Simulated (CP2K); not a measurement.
# Si2NH4F3 (SMILES F[SiH2]N[SiH](F)F) at GFN1-xTB

Aim: the energy difference between two shapes of Si2NH4F3 at GFN1-xTB, from 2 runs. 

The results are computed with CP2K 2026.2.

6 further runs of the same task are left out: 2 that didn't finish, 4 set aside as unsound or not needed.

## Step 1: The system as given

The species is Si2NH4F3 (10 atoms), meant as a singlet with charge 0. As SMILES, `F[SiH2]N[SiH](F)F`. The coordinates come from a PBE0-D4/def2-TZVP relaxation. This is one conformer, not always the lowest.

Bond lengths: F1–Si2 1.597 Å, Si2–N3 1.720 Å, N3–Si4 1.700 Å, Si4–F5 1.585 Å, Si4–F6 1.583 Å, Si2–H7 1.475 Å, Si2–H8 1.479 Å, N3–H9 1.012 Å, Si4–H10 1.470 Å. Some angles: F1–Si2–N3 111.3°, Si2–N3–Si4 129.7°, N3–Si4–F5 111.8°, N3–Si4–F6 107.3°, F5–Si4–F6 106.7°, F1–Si2–H7 107.5°, F1–Si2–H8 106.4°, N3–Si2–H7 109.2°, N3–Si2–H8 108.5°, Si2–N3–H9 115.1°.

## Step 2: Energy and gradient at GFN1-xTB

molecule.xyz reads:

```xyz
10

F     -1.074900     2.149100     1.000100
Si    -0.454100     0.712600     1.320300
N     -0.545900    -0.325500    -0.047500
Si     0.593300    -0.606200    -1.277200
F      1.337300    -1.993200    -1.086500
F      1.697500     0.523000    -1.162700
H      0.961200     0.911500     1.684200
H     -1.275700     0.134500     2.405500
H     -1.419500    -0.825900    -0.148200
H      0.006000    -0.619400    -2.624600
```

gas.inp reads:

```
&global
  project_name gas
  run_type ENERGY_FORCE
  print_level MEDIUM
&end global

&force_eval
  method Quickstep
  &dft
    &qs
      method XTB
      eps_default 1.0E-10
      &xtb
        gfn_type 1
        check_atomic_charges F
      &end xtb
    &end qs
    &poisson
      periodic NONE
      poisson_solver ANALYTIC
    &end poisson
    &scf
      scf_guess ATOMIC
      eps_scf 1.0E-07
      max_scf 100
      added_mos 8
      &diagonalization
        algorithm STANDARD
      &end diagonalization
      &mixing
        method BROYDEN_MIXING
        alpha 0.2
        nbuffer 8
      &end mixing
      &smear ON
        method FERMI_DIRAC
        electronic_temperature [K] 300
      &end smear
    &end scf
    &print
      &moments
        periodic F
        reference COM
        max_moment 1
      &end moments
      &mo ON
        energies T
        occupation_numbers T
        ndigits 6
        &each
          qs_scf 0
        &end each
        add_last NUMERIC
      &end mo
      &hirshfeld OFF
      &end hirshfeld
    &end print
  &end dft
  &subsys
    &cell
      abc 15.1 16.1 17
      periodic NONE
    &end cell
    &topology
      coord_file_name molecule.xyz
      coord_file_format XYZ
      &center_coordinates
      &end center_coordinates
    &end topology
  &end subsys
  &print
    &forces ON
    &end forces
  &end print
&end force_eval
```

The run is started by

```console
$ OMP_NUM_THREADS=1 cp2k.psmp -i gas.inp > gas.out 2>&1
```

The program printed:

```text
CP2K| version string:                                       CP2K version 2026.2
[...]
 GLOBAL| Method name                                                        CP2K
[...]
 GLOBAL| Run type                                                   ENERGY_FORCE
[...]
                             - Atoms:                                         10
[...]
                             - Spherical basis functions:                     42
[...]
 Number of electrons:                                                         38
[...]
     1 NoMix/Diag. 0.20E+00    0.0     0.92149415       -24.5772632144 -2.46E+01
[...]
    64 Broy./Diag. 0.20E+00    0.0     0.00000008       -24.8100262268 -7.29E-07
  *** SCF run converged in    64 steps ***
[...]
  Fermi energy:                                                -0.19728238366343
[...]
 TB_DIPOLE| Moment [Debye]         -1.76290149      -1.24507933      -0.03730388
 TB_DIPOLE| Derivative [a.u.]       0.00000000       0.00000000       0.00000000
[...]
 ENERGY| Total FORCE_EVAL ( QS ) energy [hartree]            -24.810026170751357
 FORCES| Atomic forces [hartree/bohr]
 FORCES|   Atom     x               y               z               |f|
 FORCES|      1  1.76726057E-03 -3.34652536E-03  2.82751415E-03   4.72411665E-03
 FORCES|      2  3.44452244E-03  5.65350825E-03  1.98659013E-02   2.09399361E-02
 FORCES|      3 -1.19797199E-02 -1.13423688E-03  5.25538486E-03   1.31308512E-02
 FORCES|      4  7.00040775E-03 -9.59213187E-04 -2.49685250E-02   2.59490470E-02
 FORCES|      5  1.11690700E-03 -1.84420285E-03 -1.41681618E-03   2.57990959E-03
 FORCES|      6 -6.12864173E-04 -2.65045789E-03 -2.08559709E-03   3.42786300E-03
 FORCES|      7 -1.12901244E-02  5.43064695E-04 -2.87929747E-03   1.16641408E-02
 FORCES|      8  5.05695553E-03  5.71260604E-03 -8.09755483E-03   1.11255140E-02
 FORCES|      9 -1.53134215E-03 -2.33267662E-03  5.60870899E-05   2.79097380E-03
 FORCES|     10  7.02799731E-03  3.58133797E-04  1.14429033E-02   1.34335789E-02
 FORCES| Sum    -2.86229374E-17 -2.06540514E-16 -9.88792381E-17
 FORCES| Total atomic force                                       2.30771229E-16
[...]
```

It took 0.34 s on 1 thread of Arm Neoverse V2, shared host.

## Step 3: The distorted shape

molecule.xyz reads:

```xyz
10

F     -1.065396     2.163302     1.030573
Si    -0.458820     0.731077     1.363669
N     -0.590575    -0.403775    -0.077405
Si     0.608532    -0.592869    -1.372390
F      1.299258    -2.046531    -1.194587
F      1.824536     0.549905    -1.203612
H      0.974447     0.937448     1.638473
H     -1.181191     0.109993     2.412656
H     -1.461434    -0.899923    -0.263431
H     -0.038722    -0.572805    -2.685017
```

calc.inp reads:

```
&FORCE_EVAL
    METHOD Quickstep
    &DFT
        CHARGE 0
        MULTIPLICITY 1
        &QS
            METHOD XTB
            EPS_DEFAULT 1.0E-10
            &XTB
                GFN_TYPE 1
                CHECK_ATOMIC_CHARGES F
            &END XTB
        &END QS
        &POISSON
            PERIODIC NONE
            POISSON_SOLVER ANALYTIC
        &END POISSON
        &SCF
            SCF_GUESS ATOMIC
            EPS_SCF 1.0E-07
            MAX_SCF 100
            ADDED_MOS 8
            &DIAGONALIZATION
                ALGORITHM STANDARD
            &END DIAGONALIZATION
            &MIXING
                METHOD BROYDEN_MIXING
                ALPHA 0.2
                NBUFFER 8
            &END MIXING
            &SMEAR ON
                METHOD FERMI_DIRAC
                ELECTRONIC_TEMPERATURE [K] 300
            &END SMEAR
        &END SCF
        &PRINT
            &MOMENTS
                PERIODIC F
                REFERENCE COM
                MAX_MOMENT 1
            &END MOMENTS
            &MO ON
                ENERGIES T
                OCCUPATION_NUMBERS T
                NDIGITS 6
                &EACH
                    QS_SCF 0
                &END EACH
                ADD_LAST NUMERIC
            &END MO
            &HIRSHFELD OFF
            &END HIRSHFELD
        &END PRINT
    &END DFT
    &SUBSYS
        &CELL
            ABC [angstrom] 15.3 16.2 17.1
            PERIODIC NONE
        &END CELL
        &TOPOLOGY
            COORD_FILE_NAME molecule.xyz
            COORD_FILE_FORMAT XYZ
            &CENTER_COORDINATES
            &END CENTER_COORDINATES
        &END TOPOLOGY
    &END SUBSYS
    &PRINT
        &FORCES ON
        &END FORCES
    &END PRINT
&END FORCE_EVAL

&GLOBAL
    PROJECT calc
    RUN_TYPE ENERGY_FORCE
    PRINT_LEVEL MEDIUM
&END GLOBAL
```

The run is started by

```console
$ OMP_NUM_THREADS=1 cp2k.psmp -i calc.inp -o calc.out
```

The program printed:

```text
CP2K| version string:                                       CP2K version 2026.2
[...]
 GLOBAL| Method name                                                        CP2K
[...]
 GLOBAL| Run type                                                   ENERGY_FORCE
[...]
                             - Atoms:                                         10
[...]
                             - Spherical basis functions:                     42
[...]
 Number of electrons:                                                         38
[...]
     1 NoMix/Diag. 0.20E+00    0.0     1.04420878       -24.5282858245 -2.45E+01
[...]
    54 Broy./Diag. 0.20E+00    0.0     0.00000002       -24.8007795864 -5.71E-08
  *** SCF run converged in    54 steps ***
[...]
  Fermi energy:                                                -0.20550484534444
[...]
 TB_DIPOLE| Moment [Debye]         -2.05858841      -0.96396538       0.13419276
 TB_DIPOLE| Derivative [a.u.]       0.00000000       0.00000000       0.00000000
[...]
 ENERGY| Total FORCE_EVAL ( QS ) energy [hartree]            -24.800779580346337
 FORCES| Atomic forces [hartree/bohr]
 FORCES|   Atom     x               y               z               |f|
 FORCES|      1 -3.13921264E-04 -3.46619149E-03  2.90410923E-03   4.53286669E-03
 FORCES|      2  1.30837728E-02 -1.61339578E-02 -2.99000340E-02   3.64074407E-02
 FORCES|      3  1.45391126E-02  2.20074409E-02  9.07689652E-03   2.78945030E-02
 FORCES|      4  1.40344896E-02  9.52725616E-03  1.11200041E-02   2.02827513E-02
 FORCES|      5 -4.34257208E-03  1.57041647E-02 -4.96679452E-03   1.70337245E-02
 FORCES|      6 -3.25180804E-02 -3.05315094E-02 -5.83005026E-03   4.49843095E-02
 FORCES|      7 -1.12668216E-02 -6.80094099E-04 -3.20603061E-03   1.17338157E-02
 FORCES|      8 -7.43503503E-03 -7.92757061E-04  6.90219218E-03   1.01758767E-02
 FORCES|      9  4.00919594E-03  2.69509433E-03  4.59332450E-03   6.66601947E-03
 FORCES|     10  1.02098595E-02  1.67055377E-03  9.30638283E-03   1.39154857E-02
 FORCES| Sum    -1.28369537E-16  2.19876201E-16  1.21430643E-16
 FORCES| Total atomic force                                       2.82080986E-16
[...]
```

Run time: 0.32 s. Hardware: 1 thread of Arm Neoverse V2, shared host.

## Step 4: Summary of results

At GFN1-xTB:

```
                                                  quantity         value
                                 first shape: total energy  -24.81003 Eh
    first shape: dipole moment (from atomic charges alone)        2.16 D
                                  first shape: HOMO energy     -11.64 eV
                                  first shape: LUMO energy      -4.49 eV
                                first shape: HOMO–LUMO gap       7.15 eV
                            first shape: dispersion energy  -8.72 kJ/mol
                     first shape: largest force on an atom    1.334 eV/Å
                             distorted shape: total energy  -24.80078 Eh
distorted shape: dipole moment (from atomic charges alone)        2.28 D
                              distorted shape: HOMO energy     -11.32 eV
                              distorted shape: LUMO energy      -4.71 eV
                            distorted shape: HOMO–LUMO gap       6.61 eV
                        distorted shape: dispersion energy  -8.60 kJ/mol
                 distorted shape: largest force on an atom    2.313 eV/Å
                    energy change with the atoms displaced      0.252 eV
```

What this shows: With the atoms displaced the energy rises by 0.25 eV (24.3 kJ/mol). The first shape isn't relaxed at this level, so the change isn't measured from a minimum. The largest force (first shape) is 1.33 eV/Å: the shape isn't a stationary point for this species at this level. The dipole (first shape) comes from point charges on the atoms alone, without atomic dipoles, so it is partial. The dipole (distorted shape) comes from point charges on the atoms alone, without atomic dipoles, so it is partial.
